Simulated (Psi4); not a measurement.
# BBr2F (dibromofluoroborane) at PBE0/cc-pVDZ

Aim: the vertical singlet–triplet gap of BBr2F (dibromofluoroborane) at PBE0/cc-pVDZ, from 2 runs. 

Program for the calculation: Psi4 1.11.

11 further runs of the same task are left out: 9 that didn't finish, 2 set aside as unsound or not needed.

## Step 1: The molecule

BBr2F has 4 atoms, charge 0, and is taken as a singlet. SMILES: `FB(Br)Br`. The shape is that of a PBE0-D4/def2-TZVP optimisation.

Bond lengths: F1–B2 1.307 Å, B2–Br3 1.901 Å, B2–Br4 1.901 Å. Angles: F1–B2–Br3 119.1°, F1–B2–Br4 119.1°, Br3–B2–Br4 121.7°.

## Step 2: The energy at PBE0/cc-pVDZ

input.in

```
memory 2200 mb

molecule m {
  0 1
  F      2.48791893     0.88053679     0.68855951
  B      0.23425045     0.08271331     0.06455304
  Br    -0.91281331    -3.07915754     1.32554839
  Br    -1.80935607     2.11590744    -2.07866094
  units bohr
  symmetry c1
}

set {
  basis                cc-pVDZ
  puream               true
  e_convergence        1e-09
  d_convergence        1e-08
  scf_type             pk
  dft_radial_points    99
  dft_spherical_points 590
}

e, wfn = energy('pbe0', return_wfn=True)
oeprop(wfn, 'LOWDIN_CHARGES', 'DIPOLE', 'MULLIKEN_CHARGES')
```

On the command line:

```
$ psi4 -n 1 input.in input.out
```

input.out:

```text
[...]
  Running in c1 symmetry.
[...]
  Nuclear repulsion =  430.663016925350576
[...]
  Multiplicity = 1
[...]
  Nalpha       = 42
  Nbeta        = 42
[...]
    Number of basis functions: 82
[...]
   @RKS iter   1: -5272.11436767681880   -2.67997e+00   1.03417e-02 DIIS/ADIIS
[...]
   @RKS iter  10: -5272.36092388105590   -7.09406e-11   5.96085e-09 DIIS
[...]
    Orbital Energies [Eh]
    ---------------------
    Doubly Occupied:
       1A   -483.306119     2A   -483.306117     3A    -62.709966
       4A    -62.709964     5A    -56.483476     6A    -56.483474
       7A    -56.481753     8A    -56.481750     9A    -56.481116
      10A    -56.481114    11A    -24.831647    12A     -8.815506
      13A     -8.815478    14A     -6.948327    15A     -6.624084
      16A     -6.624081    17A     -6.616847    18A     -6.616844
      19A     -6.614642    20A     -6.614639    21A     -2.706406
      22A     -2.706403    23A     -2.704435    24A     -2.704430
      25A     -2.702695    26A     -2.702679    27A     -2.696780
      28A     -2.696777    29A     -2.696672    30A     -2.696669
      31A     -1.293411    32A     -0.843533    33A     -0.815715
      34A     -0.606889    35A     -0.523237    36A     -0.514588
[...]
  @RKS Final Energy: -5272.36092388105590
   => Energetics <=
    Nuclear Repulsion Energy =            430.6630169253505755
    One-Electron Energy =               -8194.6714781269656669
    Two-Electron Energy =                2639.8480738393327556
    DFT Exchange-Correlation Energy =    -148.2005365187735322
    Empirical Dispersion Energy =           0.0000000000000000
    VV10 Nonlocal Energy =                  0.0000000000000000
    Total Energy =                      -5272.3609238810558963
[...]
 Multipole Moments:
 ------------------------------------------------------------------------------------
     Multipole            Electronic (a.u.)      Nuclear  (a.u.)        Total (a.u.)
 ------------------------------------------------------------------------------------
 L = 1.  Multiply by 2.5417464519 to convert [e a0] to [Debye]
 Dipole X            :         -2.1342908            2.0637667           -0.0705241
 Dipole Y            :         -0.7554165            0.7303475           -0.0250690
 Dipole Z            :         -0.5906838            0.5710683           -0.0196155
 Magnitude           :                                                    0.0773749
[...]
  Mulliken Charges: (a.u.)
   Center  Symbol    Alpha    Beta     Spin     Total
       1     F     4.51952  4.51952  0.00000 -0.03903
       2     B     2.41247  2.41247  0.00000  0.17507
       3    BR    17.53400 17.53400  0.00000 -0.06801
       4    BR    17.53401 17.53401  0.00000 -0.06803
   Total alpha = 42.00000, Total beta = 42.00000, Total charge = -0.00000
  Lowdin Charges: (a.u.)
   Center  Symbol    Alpha    Beta     Spin     Total
       1     F     4.40079  4.40079  0.00000  0.19842
       2     B     2.84768  2.84768  0.00000 -0.69537
[...]
```

Run time: 1.7 min. Hardware: 1 thread of Intel Xeon Platinum 8259CL at 2.50GHz (Skylake/Cascade Lake), shared host; peak memory 0.94 GiB.

## Step 3: The triplet

run.py

```python
import psi4

psi4.set_memory(2200000000)
psi4.set_num_threads(1)
psi4.core.set_output_file('output.dat', False)

mol = psi4.geometry("""
0 3
F
B 1 1.307499
Br 2 1.900866 1 119.13251
Br 2 1.900886 1 119.13227 3 179.97485
symmetry c1
""")

psi4.set_options({
    'basis': 'cc-pVDZ',
    'reference': 'uks',
    'puream': True,
    'e_convergence': 1e-09,
    'd_convergence': 1e-08,
    'scf_type': 'pk',
    'dft_radial_points': 99,
    'dft_spherical_points': 590,
    'maxiter': 100,
})

e, wfn = psi4.energy("PBE0", molecule=mol, return_wfn=True)
psi4.oeprop(wfn, "QUADRUPOLE", "MULLIKEN_CHARGES", "WIBERG_LOWDIN_INDICES", title="PBE0")
print(f'total energy {e:.8f} hartree = {e * 27.211386:.5f} eV')
```

On the command line:

```
$ python run.py
```

output.dat, cut to the lines that bear on the results:

```text
[...]
  Running in c1 symmetry.
[...]
  Nuclear repulsion =  430.662989381578996
[...]
  Multiplicity = 3
[...]
  Nalpha       = 43
  Nbeta        = 41
[...]
    Number of basis functions: 82
[...]
   @UKS iter   1: -5271.94263619562662   -2.50824e+00   9.65371e-03 DIIS/ADIIS
[...]
   @UKS iter  15: -5272.14986571718237   -9.09495e-13   3.00178e-09 DIIS
[...]
   @S^2 Observed:                2.006965208E+00
[...]
  @UKS Final Energy: -5272.14986571718237
   => Energetics <=
    Nuclear Repulsion Energy =            430.6629893815789956
    One-Electron Energy =               -8193.1782159736285394
    Two-Electron Energy =                2638.5683469484324633
    DFT Exchange-Correlation Energy =    -148.2029860735648867
    Empirical Dispersion Energy =           0.0000000000000000
    VV10 Nonlocal Energy =                  0.0000000000000000
    Total Energy =                      -5272.1498657171823652
[...]
 Multipole Moments:
 ------------------------------------------------------------------------------------
     Multipole            Electronic (a.u.)      Nuclear  (a.u.)        Total (a.u.)
 ------------------------------------------------------------------------------------
 L = 1.  Multiply by 2.5417464519 to convert [e a0] to [Debye]
 Dipole X            :          0.0009670           -0.0004002            0.0005667
 Dipole Y            :          0.0000211           -0.0000116            0.0000094
 Dipole Z            :          2.9785288           -2.2624454            0.7160834
 Magnitude           :                                                    0.7160836
 L = 2.  Multiply by 1.3450342976 to convert [e a0^2] to [Debye ang]
 Quadrupole XX       :        -35.6212055            0.0000387          -35.6211667
 Quadrupole XY       :         -0.1500554            0.1512568            0.0012014
[...]
  Mulliken Charges: (a.u.)
   Center  Symbol    Alpha    Beta     Spin     Total
       1     F     4.58368  4.50472  0.07896 -0.08840
       2     B     3.00302  2.15403  0.84899 -0.15705
       3    BR    17.70664 17.17063  0.53602  0.12273
       4    BR    17.70665 17.17062  0.53603  0.12272
   Total alpha = 43.00000, Total beta = 41.00000, Total charge = -0.00000
  Wiberg Bond Indices using Orthogonal Lowdin Orbitals:
  Total Bond Index:
  Irrep: 1 Size: 4 x 4
[...]
```

On the terminal:

```text
total energy -5272.14986572 hartree = -143462.50505 eV
```

It took 2 min on 1 thread of Intel Xeon Platinum 8259CL at 2.50GHz (Skylake/Cascade Lake), shared host; peak memory 0.93 GiB.

## Step 4: Summary of results

Level: PBE0/cc-pVDZ.

| quantity | value |
| --- | --- |
| singlet: total energy | -5272.36092 Eh |
| singlet: dipole moment | 0.20 D |
| singlet: HOMO energy | -8.52 eV |
| singlet: LUMO energy | -1.15 eV |
| singlet: HOMO–LUMO gap | 7.37 eV |
| triplet: total energy | -5272.14987 Eh |
| triplet: dipole moment | 1.82 D |
| triplet: HOMO energy (highest over α and β) | -2.86 eV |
| triplet: ⟨S²⟩ | 2.007 |
| vertical energy of the triplet above the singlet | 5.743 eV |

At this shape the triplet lies 5.74 eV (132 kcal/mol) above the singlet. Mulliken charges (triplet) run from -0.16 on B2 to +0.12 on Br3.
